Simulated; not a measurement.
# Nb3Sb: one candidate structure, part 2 of 2

Aim: relax Nb3Sb from this start, BiF3 (D0_3) type (Fm-3m, No. 225), and see where it ends.

DFT PBE, scalar-relativistic, plane waves, PAW. The steps go on from the part before.

## (4) The relaxation

File input.yaml:

```yaml
crystal:
  lattice:
    - [0.0, 3.3481828657, 3.3481828657]
    - [3.3481828657, 0.0, 3.3481828657]
    - [3.3481828657, 3.3481828657, 0.0]
  atoms:
    - { symbol: Nb, position: [0.5, 0.5, 0.5] }
    - { symbol: Nb, position: [0.25, 0.25, 0.25] }
    - { symbol: Nb, position: [0.75, 0.75, 0.75] }
    - { symbol: Sb, position: [0.0, 0.0, 0.0] }
basis:
  ecutwfc: 420
kpoints:
  mp_grid: { grid: [12, 12, 12] }
hamiltonian:
  xc: pbe
scf:
  occupations: { method: gaussian, width: 0.1 }
output:
  forces: true
  stress: true
  eigenvalues: true
relax:
  adjacent_minimum: "off"
  f_tol: 0.01
  max_steps: 80
  cell: { stress_tol: 0.05 }
```

Started as:

```bash
dft run input.yaml --threads 1 --pin off --max-ram 2560MiB --backend cpu --events-out ev --progress --plain --runs-dir out
```

The log of the run:

```text
Warning: RAYON_NUM_THREADS=1 ignored (pool sized by the plan → 1); use --threads N
Engine: dft, x86_64-unknown-linux-gnu
Pseudopotentials: kind: paw
Pseudopotential: Nb, paw, valence charge 13, recommended cutoff 420 eV (normal), Nb.paw
Pseudopotential: Sb, paw, valence charge 15, recommended cutoff 420 eV (normal), Sb.paw
Functional definition: PBE
  parameter kappa = 0.804
  parameter beta = 0.06672455060314922
  exchange = pbe_x(kappa = kappa, mu = beta*pi^2/3)
  correlation = pbe_c(beta = beta)
Crystal: 4 atoms, lattice volume = 75.068 Å³
Basis set: ecut = 420 eV, 1459 PW (Γ), exchange–correlation on 64×64×64 points (8 copies of the dense FFT grid, shifted against one another)
Bands: 33, of which v1, the nominal top of the filled ones, is band 27 counted from 1 (26 counted from 0)
Symmetry: 48 space group operations
Space group: Fm-3m (ITA 225), of the structure as read, at distance tolerance 4.2e-5 Å
k-points: 72 of 1728
Non-local potential: Nb, projectors of the file, l = 0: 3, l = 1: 2, l = 2: 2, l = 3: 1
Non-local potential: Sb, projectors of the file, l = 0: 2, l = 1: 2, l = 2: 2, l = 3: 2
PAW form: soft (Blöchl's): semilocal exchange-correlation on the pseudo side does not see the compensation charge
PAW one-centre angular grid: Nb, 590 points (default); XC on 64 Gauss nodes
PAW one-centre angular grid: Sb, 590 points (default); XC on 64 Gauss nodes
Initial density: superposition of atomic densities (neutral atoms: chi_scale 0, normalization atom), corrected by the library's trained network
Initial wavefunctions: pseudopotential atomic-orbital guess
Functional: x = pbe(κ = 0.804, μ = 0.2195149727645171), c = pbe(β = 0.06672455060314922)
SCF iter   1: F=—  HF=-20141.311844 eV  |F-HF|=—  |Δ(HF+E_count)|=         —  Δρ=5.50e-3  dr2=1.45e-2  ethr=1.77e-3  ⟨swp⟩=5.9  Hψ=10098  notcnv=0
preconditioner: auto → Kerker (q_TF=auto, 2.583 Å⁻¹)  [metal: Δε(μ)=0.014 eV  Ē_g=4.905 eV  σ=0.100 eV  W_gap=0.08  n_scr=14 (ndim 8)  ℏωp=19.2 eV  f_vac=0.000  D(μ)=4.23/eV (n_scr^D=50)]
SCF iter   2: F=—  HF=-20141.310611 eV  |F-HF|=—  |Δ(HF+E_count)|=   1.23e-3  Δρ=3.15e-3  dr2=3.96e-3  ethr=2.69e-5  ⟨swp⟩=1.0  Hψ=2960  notcnv=0
SCF iter   3: F=—  HF=-20141.310495 eV  |F-HF|=—  |Δ(HF+E_count)|=   1.16e-4  Δρ=4.18e-4  dr2=7.92e-5  ethr=7.33e-6  ⟨swp⟩=2.0  Hψ=2862  notcnv=0
SCF iter   4: F=—  HF=-20141.310496 eV  |F-HF|=—  |Δ(HF+E_count)|=   6.90e-7  Δρ=8.37e-5  dr2=3.80e-6  ethr=1.47e-7  ⟨swp⟩=2.3  Hψ=3388  notcnv=0
iter 5 did not close the SCF: its close was put off for the readings that it lacked (scf_convergence_deferred on its scf_iter line)
SCF iter   5: F=-20141.310496 eV  HF=-20141.310496 eV  |F-HF|=3.78e-8  |Δ(HF+E_count)|=   3.11e-7  Δρ=1.33e-5  dr2=8.82e-8  ethr=7.05e-9  ⟨swp⟩=2.0  Hψ=2869  notcnv=0
SCF iter   6: F=-20141.310496 eV  HF=-20141.310496 eV  |F-HF|=4.29e-9  |Δ(HF+E_count)|=   3.13e-9  Δρ=3.96e-6  dr2=7.67e-9  ethr=1.63e-10  ⟨swp⟩=4.8  Hψ=8838  notcnv=0
SCF 1 converged in 6 iterations: F = -20141.310496 eV  dr2 = 7.67e-9
relax step   1: F+E_penalty+E_count = -20141.31049621 eV  Δ(F+E_penalty+E_count) = +0.000e0 eV  max|allowed force component| = 2.544e-17 eV/Å  Δτ_max = 0.0000 Å  P = -0.580 GPa  Ω = 75.068 Å³  (6 SCF iters, dr2 threshold 1.00e-7 eV, accepted)
Crystal: 4 atoms, lattice volume = 74.060 Å³
Initial density: handed on by an earlier stage of this run
Initial wavefunctions: those handed on with the density
iter 1 solved again at ethr=3.63e-7 eV; its pass at ethr=3.10e-3 eV (dr2=1.96e-4 eV) is discarded
SCF iter   1: F=—  HF=-20141.307361 eV  |F-HF|=—  |Δ(HF+E_count)|=         —  Δρ=6.16e-4  dr2=3.31e-4  ethr=3.63e-7  ⟨swp⟩=2.8  Hψ=13117  notcnv=0
eigensolver tolerance schedule calibrated: the retry pair's looser diagonalisation under-reported the residual by θ = 0.41 (0.10/decade); ethr = c·dr2/N_el runs at the constant in force after the calibration composes with the one it found (an armed cap, an earlier calibration), c = 9.3e-2
preconditioner: auto → Kerker (q_TF=auto, 2.588 Å⁻¹)  [metal: Δε(μ)=0.020 eV  Ē_g=4.970 eV  σ=0.100 eV  W_gap=0.11  n_scr=14 (ndim 8)  ℏωp=19.3 eV  f_vac=0.000  D(μ)=4.18/eV (n_scr^D=50)]
SCF iter   2: F=—  HF=-20141.307337 eV  |F-HF|=—  |Δ(HF+E_count)|=   2.40e-5  Δρ=3.72e-4  dr2=1.22e-4  ethr=3.63e-7  ⟨swp⟩=2.0  Hψ=2604  notcnv=0
SCF iter   3: F=—  HF=-20141.307321 eV  |F-HF|=—  |Δ(HF+E_count)|=   1.61e-5  Δρ=4.97e-5  dr2=2.58e-6  ethr=2.10e-7  ⟨swp⟩=2.0  Hψ=3061  notcnv=0
iter 4 did not close the SCF: its close was put off for the readings that it lacked (scf_convergence_deferred on its scf_iter line)
SCF iter   4: F=-20141.307320 eV  HF=-20141.307320 eV  |F-HF|=3.88e-8  |Δ(HF+E_count)|=   6.77e-7  Δρ=7.53e-6  dr2=3.66e-8  ethr=4.44e-9  ⟨swp⟩=2.1  Hψ=3542  notcnv=0
iter 5 did not close the SCF: its close was put off for the readings that it lacked (scf_convergence_deferred on its scf_iter line)
SCF iter   5: F=-20141.307320 eV  HF=-20141.307320 eV  |F-HF|=1.67e-10  |Δ(HF+E_count)|=   2.82e-8  Δρ=1.56e-6  dr2=1.86e-9  ethr=6.30e-11  ⟨swp⟩=2.0  Hψ=4319  notcnv=0
SCF iter   6: F=-20141.307320 eV  HF=-20141.307320 eV  |F-HF|=7.28e-12  |Δ(HF+E_count)|=  4.95e-10  Δρ=3.87e-7  dr2=6.56e-11  ethr=3.20e-12  ⟨swp⟩=1.4  Hψ=6851  notcnv=0
SCF 2 converged in 6 iterations: F = -20141.307320 eV  dr2 = 6.56e-11
relax step   2: F+E_penalty+E_count = -20141.30731990 eV  Δ(F+E_penalty+E_count) = +3.176e-3 eV  max|allowed force component| = 1.480e-16 eV/Å  Δτ_max = 0.0000 Å  P = +1.695 GPa  Ω = 74.060 Å³  energy of the carried Pulay correction = +2.429e-4 eV  (6 SCF iters, dr2 threshold 4.00e-7 eV, rejected (line search))
Crystal: 4 atoms, lattice volume = 74.809 Å³
iter 1 solved again at ethr=2.27e-7 eV; its pass at ethr=3.10e-3 eV (dr2=1.22e-4 eV) is discarded
SCF iter   1: F=—  HF=-20141.311065 eV  |F-HF|=—  |Δ(HF+E_count)|=         —  Δρ=4.59e-4  dr2=1.87e-4  ethr=2.27e-7  ⟨swp⟩=3.1  Hψ=12829  notcnv=0
preconditioner: auto → Kerker (q_TF=auto, 2.584 Å⁻¹)  [metal: Δε(μ)=0.013 eV  Ē_g=4.931 eV  σ=0.100 eV  W_gap=0.07  n_scr=14 (ndim 8)  ℏωp=19.2 eV  f_vac=0.000  D(μ)=4.23/eV (n_scr^D=50)]
SCF iter   2: F=—  HF=-20141.311054 eV  |F-HF|=—  |Δ(HF+E_count)|=   1.10e-5  Δρ=2.77e-4  dr2=6.83e-5  ethr=2.27e-7  ⟨swp⟩=2.0  Hψ=2578  notcnv=0
SCF iter   3: F=—  HF=-20141.311040 eV  |F-HF|=—  |Δ(HF+E_count)|=   1.39e-5  Δρ=3.74e-5  dr2=1.51e-6  ethr=1.27e-7  ⟨swp⟩=2.0  Hψ=3053  notcnv=0
SCF iter   4: F=—  HF=-20141.311039 eV  |F-HF|=—  |Δ(HF+E_count)|=   1.02e-6  Δρ=5.80e-6  dr2=2.26e-8  ethr=2.79e-9  ⟨swp⟩=2.0  Hψ=3459  notcnv=0
SCF iter   5: F=—  HF=-20141.311039 eV  |F-HF|=—  |Δ(HF+E_count)|=   1.80e-8  Δρ=1.21e-6  dr2=1.06e-9  ethr=4.18e-11  ⟨swp⟩=2.0  Hψ=4296  notcnv=0
SCF iter   6: F=-20141.311039 eV  HF=-20141.311039 eV  |F-HF|=3.64e-12  |Δ(HF+E_count)|=  3.53e-10  Δρ=2.86e-7  dr2=3.40e-11  ethr=1.00e-12  ⟨swp⟩=3.5  Hψ=10538  notcnv=0
SCF 3 converged in 6 iterations: F = -20141.311039 eV  dr2 = 3.40e-11
relax step   3: F+E_penalty+E_count = -20141.31103932 eV  Δ(F+E_penalty+E_count) = -5.431e-4 eV  max|allowed force component| = 8.789e-17 eV/Å  Δτ_max = 0.0000 Å  P = -0.011 GPa  Ω = 74.809 Å³  energy of the carried Pulay correction = +6.224e-5 eV  (6 SCF iters, accepted)
Initial wavefunctions: pseudopotential atomic-orbital guess (no wavefunctions were taken with the density)
iter 1 solved again at ethr=4.45e-9 eV; its pass at ethr=3.10e-3 eV (dr2=2.41e-6 eV) is discarded
SCF iter   1: F=—  HF=-20141.310980 eV  |F-HF|=—  |Δ(HF+E_count)|=         —  Δρ=5.14e-6  dr2=2.61e-9  ethr=4.45e-9  ⟨swp⟩=4.1  Hψ=17533  notcnv=0
preconditioner: auto → Kerker (q_TF=auto, 2.584 Å⁻¹)  [metal: Δε(μ)=0.014 eV  Ē_g=4.929 eV  σ=0.100 eV  W_gap=0.08  n_scr=14 (ndim 8)  ℏωp=19.2 eV  f_vac=0.000  D(μ)=4.23/eV (n_scr^D=50)]
SCF iter   2: F=—  HF=-20141.310974 eV  |F-HF|=—  |Δ(HF+E_count)|=   5.52e-6  Δρ=2.74e-6  dr2=7.10e-10  ethr=4.84e-12  ⟨swp⟩=2.7  Hψ=4556  notcnv=0
iter 3 did not close the SCF: its close was put off for the readings that it lacked (scf_convergence_deferred on its scf_iter line)
SCF iter   3: F=-20141.310974 eV  HF=-20141.310974 eV  |F-HF|=0.00e0  |Δ(HF+E_count)|=   1.09e-9  Δρ=1.32e-7  dr2=7.15e-12  ethr=1.31e-12  ⟨swp⟩=2.0  Hψ=4274  notcnv=0
iter 4 did not close the SCF: its close was put off for the readings that it lacked (scf_convergence_deferred on its scf_iter line)
SCF iter   4: F=-20141.310974 eV  HF=-20141.310974 eV  |F-HF|=3.64e-12  |Δ(HF+E_count)|=  3.64e-12  Δρ=3.59e-8  dr2=7.48e-13  ethr=1.00e-12  ⟨swp⟩=1.0  Hψ=2376  notcnv=0
iter 5 did not close the SCF: its close was put off for the readings that it lacked (scf_convergence_deferred on its scf_iter line)
SCF iter   5: F=-20141.310974 eV  HF=-20141.310974 eV  |F-HF|=7.28e-12  |Δ(HF+E_count)|=  3.64e-12  Δρ=7.97e-9  dr2=7.12e-14  ethr=1.00e-12  ⟨swp⟩=1.0  Hψ=2376  notcnv=0
iter 6 did not close the SCF: its close was put off for the readings that it lacked (scf_convergence_deferred on its scf_iter line)
SCF iter   6: F=-20141.310974 eV  HF=-20141.310974 eV  |F-HF|=3.64e-12  |Δ(HF+E_count)|=    0.00e0  Δρ=1.34e-9  dr2=7.14e-16  ethr=1.00e-12  ⟨swp⟩=1.0  Hψ=2376  notcnv=0
SCF iter   7: F=-20141.310974 eV  HF=-20141.310974 eV  |F-HF|=7.28e-12  |Δ(HF+E_count)|=  7.28e-12  Δρ=4.75e-10  dr2=9.24e-17  ethr=1.00e-12  ⟨swp⟩=1.0  Hψ=5040  notcnv=0
SCF 4 converged in 7 iterations: F = -20141.310974 eV  dr2 = 9.24e-17
relax step   4: F+E_penalty+E_count = -20141.31097425 eV  Δ(F+E_penalty+E_count) = +6.507e-5 eV  max|allowed force component| = 1.064e-16 eV/Å  Δτ_max = 0.0000 Å  P = -0.011 GPa  Ω = 74.809 Å³  stress off target by 1.06e-2 GPa  SCF on the basis re-selected at this cell (its energy is not comparable with the rows above)  (7 SCF iters)
basis re-selected at this cell: Δ(F+E_penalty+E_count) = +6.507e-5 eV, ΔP = +0.000 GPa vs the last step (what re-selecting the basis moved, of the pressure what is left beyond the Pulay correction that the steps carried, after the strain that the cell walked since its last selection, with what the two solves' SCF thresholds leave and, on support functions, any second-order correction that the steps lacked; it is no measure of the basis error at this ecutwfc). This SCF's stress stands 1.06e-2 GPa from its target on what of the cell is left free (relax.cell.stress_tol is 5.00e-2 GPa) and its largest allowed force component is 1.06e-16 eV/Å (relax.f_tol is 1.00e-2 eV/Å): within both
SCF converged after 7 iterations
Free energy (F): -20141.310974 eV
Harris-Foulkes:  -20141.310974 eV  (|F-HF|=7.28e-12)
Internal energy: -20141.289835 eV  (E = F + TS)
E sigma→0 (E₀):  -20141.300404 eV
Entropy (-TS):   -0.021140 eV (-5.285 meV/atom)
Fermi energy:    17.741142 eV
--- Per-component energies (eV) ---
  E_band       = -281.976834
  E_kinetic    = 1394.775283
  E_local      = -3304.073318  (includes V_loc(G=0)·N_el)
  E_nonlocal   = 726.786112
  E_hartree    = 1230.536534
  E_xc         = -665.939319
  E_vxc        = -736.637146  (∫ρ·V_xc dr)
  E_paw        = -13799.946562  (= ΣΔE_a)
  E_vpaw       = -823.900853  (= ΣTr[D̂ρ^β])
  E_aug_tail   = 0.000020  (compensation charges beyond the density's cutoff)
  E_ewald      = -5723.428585
  E_smearing   = -0.021140  (= −TS)
  E_closure    = 0.000000  (closes the sum)
  Σ components = -20141.310974   (vs F -20141.310974, Δ=0.00e0)
--- Forces (eV/Å), atoms counted from 1 ---
  atom   1  Nb     0.00000000    -0.00000000     0.00000000
  atom   2  Nb    -0.00000000    -0.00000000     0.00000000
  atom   3  Nb     0.00000000     0.00000000    -0.00000000
  atom   4  Sb    -0.00000000     0.00000000     0.00000000
  max |Σ_I F_I| component: 1.85e-17 eV/Å
--- Stress (GPa, compression-positive) ---
       -0.010566       0.000000       0.000000
        0.000000      -0.010566      -0.000000
        0.000000      -0.000000      -0.010566
  P = ⅓ Tr σ = -0.0106 GPa (-0.106 kbar)
--- Band table (eV; the first three rows and the last of 72) ---
  k-point 0: bands = ["-37.0209", "-36.8783", "-36.7473", "-13.2520", "-13.2520", "-13.2520", "-13.1833", "-13.1833", "-13.1833", "-12.6640", "-12.6640", "-12.6640", "-11.5781", "-11.5781", "-11.5600", "-11.5600", "-11.5600", "6.4792", "13.4945", "13.4945", "13.4945", "14.4570", "14.4570", "16.7898", "16.7898", "16.7898", "17.6026", "19.7332", "19.7332", "19.7332", "20.6223", "20.6223", "21.1264"]
  k-point 1: bands = ["-37.0173", "-36.8792", "-36.7502", "-13.2937", "-13.2729", "-13.2729", "-13.1626", "-13.1626", "-13.1249", "-12.6801", "-12.6637", "-12.6637", "-11.5776", "-11.5776", "-11.5625", "-11.5606", "-11.5606", "6.5363", "13.3507", "13.4426", "13.4426", "14.6049", "14.6049", "16.7300", "16.7582", "16.7582", "17.8872", "19.3512", "19.5481", "19.5481", "20.5799", "20.5799", "21.1207"]
  k-point 2: bands = ["-37.0068", "-36.8817", "-36.7584", "-13.3312", "-13.3082", "-13.3082", "-13.1278", "-13.1278", "-13.0481", "-12.7163", "-12.6627", "-12.6627", "-11.5764", "-11.5764", "-11.5707", "-11.5621", "-11.5621", "6.6958", "13.0357", "13.3593", "13.3593", "14.9602", "14.9602", "16.4968", "16.6783", "16.6783", "18.5743", "18.8057", "19.1401", "19.1401", "20.4847", "20.4847", "20.9677"]
  k-point 71: bands = ["-36.9035", "-36.9035", "-36.8412", "-13.5188", "-13.3212", "-13.3212", "-13.1769", "-12.9471", "-12.9189", "-12.7048", "-12.7048", "-12.6249", "-11.5984", "-11.5984", "-11.5817", "-11.5729", "-11.5727", "7.5128", "12.8788", "12.8788", "14.0048", "14.9830", "16.0228", "16.0228", "16.4541", "17.2652", "17.2652", "17.6439", "18.6656", "19.2346", "19.3562", "19.5535", "19.5535"]
--- Relaxed structure (3 steps of the walk, 2 accepted, 1 SCFs on fresh bases) ---
  F+E_penalty+E_count = -20141.31097425 eV   max|allowed force component| = 1.064e-16 eV/Å   (the final SCF, on the basis selected at the relaxed cell)
  cell:  # Å, volume = 74.8087 Å³
    - [-1.4330733842518846e-35, 3.3443165273374933, 3.3443165273374933]
    - [3.3443165273374933, 1.2738430082238974e-35, 3.3443165273374933]
    - [3.3443165273374933, 3.3443165273374933, -1.5923037602798727e-36]
  atoms:
    - { symbol: Nb, position: [0.49999999999999994, 0.49999999999999994, 0.49999999999999994] }
    - { symbol: Nb, position: [0.24999999999999997, 0.24999999999999997, 0.24999999999999997] }
    - { symbol: Nb, position: [0.7499999999999999, 0.7499999999999999, 0.7499999999999999] }
    - { symbol: Sb, position: [1.637457054212876e-35, -1.1749620371853398e-35, -1.2966712521925863e-35] }
```

Wall time 2.1 min (1 thread of Intel Xeon at 2.50GHz (Skylake/Cascade Lake), shared host); peak memory 0.47 GiB.

The steps of the relaxation:

| step | E - E(step 1) (eV/cell) | largest force component (eV/Å) | pressure (GPa) | volume (Å³) |
| --- | --- | --- | --- | --- |
| 1 | 0.0000 | 0.0000 | -0.58 | 75.07 |
| 2 | 0.0032 | 0.0000 | 1.70 | 74.06 |
| 3 | -0.0005 | 0.0000 | -0.01 | 74.81 |
| 4 | -0.0005 | 0.0000 | -0.01 | 74.81 |

Step 1 is the start. Step 4 repeats the geometry before it on a plane-wave basis chosen anew for that cell, so its energy need not be comparable with the rows above. Step 2 was tried and not accepted.

Lengths and angles in the start's conventional setting:

|  | before | after | change |
| --- | --- | --- | --- |
| a (Å) | 6.696 | 6.689 | -0.1 % |
| b (Å) | 6.696 | 6.689 | -0.1 % |
| c (Å) | 6.696 | 6.689 | -0.1 % |
| volume (Å³/atom) | 18.77 | 18.70 | -0.3 % |
| shortest distance (Å) | 2.900 | 2.896 | -0.1 % |
| space group (0.01 Å) | Fm-3m | Fm-3m | same |

The run keeps the 48 symmetry operations of the start, so it could not have lowered the symmetry.

## (5) Changing settings: ecutrho_ratio 6, occupations.method fermi_dirac

File input.yaml:

```yaml
crystal:
  lattice:
    - [0.0, 3.3443165273, 3.3443165273]
    - [3.3443165273, 0.0, 3.3443165273]
    - [3.3443165273, 3.3443165273, 0.0]
  atoms:
    - { symbol: Nb, position: [0.5, 0.5, 0.5] }
    - { symbol: Nb, position: [0.25, 0.25, 0.25] }
    - { symbol: Nb, position: [0.75, 0.75, 0.75] }
    - { symbol: Sb, position: [0.0, 0.0, 0.0] }
basis:
  ecutwfc: 420
  ecutrho_ratio: 6
kpoints:
  mp_grid: { grid: [12, 12, 12] }
hamiltonian:
  xc: pbe
scf:
  occupations: { method: fermi_dirac, width: 0.1 }
output:
  forces: true
  eigenvalues: true
  stress: true
```

Started as:

```bash
dft run input.yaml --threads 1 --pin off --max-ram 2560MiB --backend cpu --events-out ev --progress --plain --runs-dir out
```

The log of the run, shortened:

```text
Warning: RAYON_NUM_THREADS=1 ignored (pool sized by the plan → 1); use --threads N
[...]
Pseudopotentials: kind: paw
Pseudopotential: Nb, paw, valence charge 13, recommended cutoff 420 eV (normal), Nb.paw
Pseudopotential: Sb, paw, valence charge 15, recommended cutoff 420 eV (normal), Sb.paw
Functional definition: PBE
[...]
Crystal: 4 atoms, lattice volume = 74.809 Å³
Basis set: ecut = 420 eV, 1459 PW (Γ), exchange–correlation on 80×80×80 points (8 copies of the dense FFT grid, shifted against one another)
Bands: 33, of which v1, the nominal top of the filled ones, is band 27 counted from 1 (26 counted from 0)
Symmetry: 48 space group operations
Space group: Fm-3m (ITA 225), of the structure as read, at distance tolerance 4.2e-5 Å
k-points: 72 of 1728
[...]
SCF iter   1: F=—  HF=-20141.373878 eV  |F-HF|=—  |Δ(HF+E_count)|=         —  Δρ=5.28e-3  dr2=1.39e-2  ethr=1.77e-3  ⟨swp⟩=6.0  Hψ=10077  notcnv=0
[...]
SCF iter   6: F=-20141.372431 eV  HF=-20141.372431 eV  |F-HF|=3.94e-9  |Δ(HF+E_count)|=  9.64e-10  Δρ=3.66e-6  dr2=6.56e-9  ethr=1.31e-10  ⟨swp⟩=2.3  Hψ=8295  notcnv=0
[...]
SCF converged after 6 iterations
Free energy (F): -20141.372431 eV
[...]
E sigma→0 (E₀):  -20141.301587 eV
Entropy (-TS):   -0.141689 eV (-35.422 meV/atom)
Fermi energy:    17.748514 eV
[...]
--- Forces (eV/Å), atoms counted from 1 ---
  atom   1  Nb     0.00000000    -0.00000000     0.00000000
  atom   2  Nb    -0.00000000     0.00000000     0.00000000
  atom   3  Nb     0.00000000    -0.00000000     0.00000000
  atom   4  Sb    -0.00000000     0.00000000    -0.00000000
[...]
--- Stress (GPa, compression-positive) ---
        0.164588      -0.000000       0.000000
        0.000000       0.164588       0.000000
       -0.000000      -0.000000       0.164588
  P = ⅓ Tr σ = 0.1646 GPa (1.646 kbar)
--- Band table (eV; the first three rows and the last of 72) ---
[...]
```

It took 28 s on 1 thread of Intel Xeon at 2.50GHz (Skylake/Cascade Lake), shared host; peak memory 0.48 GiB.

```tsv
run	ending	energy change	pressure (GPa)	gap (eV)	force (eV/Å)	cycles	time
step 4	converged	0	0.0	0.00	0.00	-	2.1 min
variant	converged	-0.3 meV/atom (σ→0)	0.2	0.00	0.00	6	28 s
```

Changing the numerical grids and smearing hardly moves the energy: -0.3 meV/atom.

## (6) Results

The summary covers parts 1 to 2. Changes of volume or cell count from the first structure of part 1.

Formation energies count from the elements, computed with the same settings in runs not shown here.

```
                          quantity                                                                      value
               cell (conventional)  a = 6.689 Å, b = 6.689 Å, c = 6.689 Å, α = 90.00°, β = 90.00°, γ = 90.00°
                       space group                                                            Fm-3m (No. 225)
                            volume                                                              18.70 Å³/atom
                   gap on the mesh                                                               none (metal)
formation energy from the elements                                                             +0.010 eV/atom
```

What this shows: The space group stayed Fm-3m, and from the first guess the volume went from 19.46 to 18.70 Å³/atom. The formation energy of +0.01 eV/atom is positive, so the elements lie lower than this structure; another structure of the compound can lie lower. Spin-orbit coupling is left out for Sb.
